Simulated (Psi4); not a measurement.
# SiF3 (trifluorosilyl): UPBE/6-311+G(d,p) (sweep point 8)

Aim: the vertical doublet–quartet gap of SiF3 (trifluorosilyl) at UPBE/6-311+G** (sweep point 8), from 2 runs. 

The calculation is run with Psi4 1.11.

4 further runs of the same task are left out: 4 set aside as unsound or not needed.

## Step 1: Starting point

SiF3: 4 atoms, total charge 0, spin state doublet. As SMILES, `F[Si](F)F`. The shape is that of a PBE0-D4/def2-TZVP optimisation.

Bond lengths: F1–Si2 1.581 Å, Si2–F3 1.581 Å, Si2–F4 1.581 Å. Angles: F1–Si2–F3 107.9°, F1–Si2–F4 107.9°, F3–Si2–F4 107.9°.

## Step 2: A single-point energy at UPBE/6-311+G(d,p) (sweep point 8)

File job.in:

```
memory 1600 MB

molecule {
  0 2
  F      1.48315155    -0.95816673     2.17639758
  Si    -0.53432006     0.40262505     0.44272504
  F     -1.87887910    -1.68610813    -1.21762613
  F      0.93004761     2.24164982    -1.40149648
  units bohr
  symmetry c1
}

set basis 6-311+G**
set reference uks
set puream true
set scf_type pk
set dft_radial_points 250
set dft_spherical_points 1202
set maxiter 100

E, wfn = energy("pbe", return_wfn=True)
```

Launch:

```console
$ psi4 -n 1 job.in job.out
```

job.out (excerpt; [...] marks lines left out):

```text
[...]
  Running in c1 symmetry.
[...]
  Nuclear repulsion =  176.798451345898798
[...]
  Multiplicity = 2
[...]
  Nalpha       = 21
  Nbeta        = 20
[...]
    Number of basis functions: 96
[...]
   @UKS iter   1:  -588.66105878918074   -2.12778e-01   7.95548e-03 ADIIS/DIIS
[...]
   @UKS iter   8:  -588.82009217759980   -5.91854e-10   9.52933e-07 DIIS
[...]
   @S^2 Observed:                7.511393599E-01
[...]
    Orbital Energies [Eh]
    ---------------------
    Alpha Occupied:
       1A    -65.520887     2A    -24.287420     3A    -24.287401
       4A    -24.287398     5A     -5.171885     6A     -3.582943
       7A     -3.582942     8A     -3.582808     9A     -1.154079
      10A     -1.127446    11A     -1.127424    12A     -0.549295
      13A     -0.480958    14A     -0.480942    15A     -0.452708
      16A     -0.426919    17A     -0.426914    18A     -0.403036
      19A     -0.403016    20A     -0.385445    21A     -0.246950
    Alpha Virtual:
      22A     -0.017855    23A     -0.017825    24A     -0.003353
      25A      0.012347    26A      0.056116    27A      0.056131
[...]
  @UKS Final Energy:  -588.82009217759980
   => Energetics <=
    Nuclear Repulsion Energy =            176.7984513458987976
    One-Electron Energy =               -1170.6551110744110247
    Two-Electron Energy =                 457.0393557722289870
    DFT Exchange-Correlation Energy =     -52.0027882213165427
    Empirical Dispersion Energy =           0.0000000000000000
    VV10 Nonlocal Energy =                  0.0000000000000000
    Total Energy =                       -588.8200921775998040
[...]
 Multipole Moments:
 ------------------------------------------------------------------------------------
     Multipole            Electronic (a.u.)      Nuclear  (a.u.)        Total (a.u.)
 ------------------------------------------------------------------------------------
 L = 1.  Multiply by 2.5417464519 to convert [e a0] to [Debye]
 Dipole X            :          0.0348275           -0.3567990           -0.3219715
 Dipole Y            :         -0.0264478            0.2688580            0.2424101
 Dipole Z            :         -0.0290051            0.2956353            0.2666302
 Magnitude           :                                                    0.4832390
[...]
```

It took 59 s on 1 thread of Intel Xeon at 2.70GHz, shared host; peak memory 0.94 GiB.

## Step 3: The quartet, same level

File input.dat:

```
memory 1.6 GB

molecule molecule1 {
  0 4
  F      1.48315155    -0.95816673     2.17639758
  Si    -0.53432006     0.40262505     0.44272504
  F     -1.87887910    -1.68610813    -1.21762613
  F      0.93004761     2.24164982    -1.40149648
  units bohr
  symmetry c1
}

set {
  basis                6-311+G**
  reference            uks
  puream               true
  scf_type             pk
  dft_radial_points    250
  dft_spherical_points 1202
  maxiter              100
}

result, w = energy('pbe', return_wfn=True)
```

Launch:

```console
$ psi4 input.dat output.dat -n 1
```

output.dat (excerpt; [...] marks lines left out):

```text
[...]
  Running in c1 symmetry.
[...]
  Nuclear repulsion =  176.798451345898798
[...]
  Multiplicity = 4
[...]
  Nalpha       = 22
  Nbeta        = 19
[...]
    Number of basis functions: 96
[...]
   @UKS iter   1:  -588.37862656755681    6.96544e-02   5.12096e-03 ADIIS/DIIS
[...]
   @UKS iter  19:  -588.44107007462446   -4.78474e-09   7.06997e-07 DIIS
[...]
   @S^2 Observed:                3.752333282E+00
[...]
    Orbital Energies [Eh]
    ---------------------
    Alpha Occupied:
       1A    -65.547610     2A    -24.396425     3A    -24.393326
       4A    -24.393313     5A     -5.200108     6A     -3.612833
       7A     -3.610647     8A     -3.609462     9A     -1.248112
      10A     -1.224588    11A     -1.222764    12A     -0.625074
      13A     -0.568140    14A     -0.567458    15A     -0.529469
      16A     -0.529387    17A     -0.526908    18A     -0.502052
      19A     -0.488619    20A     -0.487661    21A     -0.266351
      22A     -0.054403
    Alpha Virtual:
      23A     -0.050830    24A     -0.048723    25A      0.001738
[...]
  @UKS Final Energy:  -588.44107007462446
   => Energetics <=
    Nuclear Repulsion Energy =            176.7984513458987976
    One-Electron Energy =               -1167.5757607851301145
    Two-Electron Energy =                 454.1699116279962709
    DFT Exchange-Correlation Energy =     -51.8336722633893672
    Empirical Dispersion Energy =           0.0000000000000000
    VV10 Nonlocal Energy =                  0.0000000000000000
    Total Energy =                       -588.4410700746244629
[...]
 Multipole Moments:
 ------------------------------------------------------------------------------------
     Multipole            Electronic (a.u.)      Nuclear  (a.u.)        Total (a.u.)
 ------------------------------------------------------------------------------------
 L = 1.  Multiply by 2.5417464519 to convert [e a0] to [Debye]
 Dipole X            :          1.0913589           -0.3567990            0.7345599
 Dipole Y            :         -0.5255910            0.2688580           -0.2567330
 Dipole Z            :         -0.6402155            0.2956353           -0.3445802
 Magnitude           :                                                    0.8510145
[...]
```

It took 1.9 min on 1 thread of Intel Xeon at 2.70GHz, shared host; peak memory 0.94 GiB.

## Step 4: Results

Level: UPBE/6-311+G** (sweep point 8).

| quantity | value |
| --- | --- |
| doublet: total energy | -588.82009 Eh |
| doublet: dipole moment | 1.23 D |
| doublet: HOMO energy (highest over α and β) | -6.72 eV |
| doublet: LUMO energy (lowest over α and β) | -4.66 eV |
| doublet: ⟨S²⟩ | 0.751 |
| quartet: total energy | -588.44107 Eh |
| quartet: dipole moment | 2.16 D |
| quartet: HOMO energy (highest over α and β) | -1.48 eV |
| quartet: ⟨S²⟩ | 3.752 |
| vertical energy of the quartet above the doublet | 10.314 eV |

In words: At this shape the quartet lies 10.31 eV (238 kcal/mol) above the doublet.
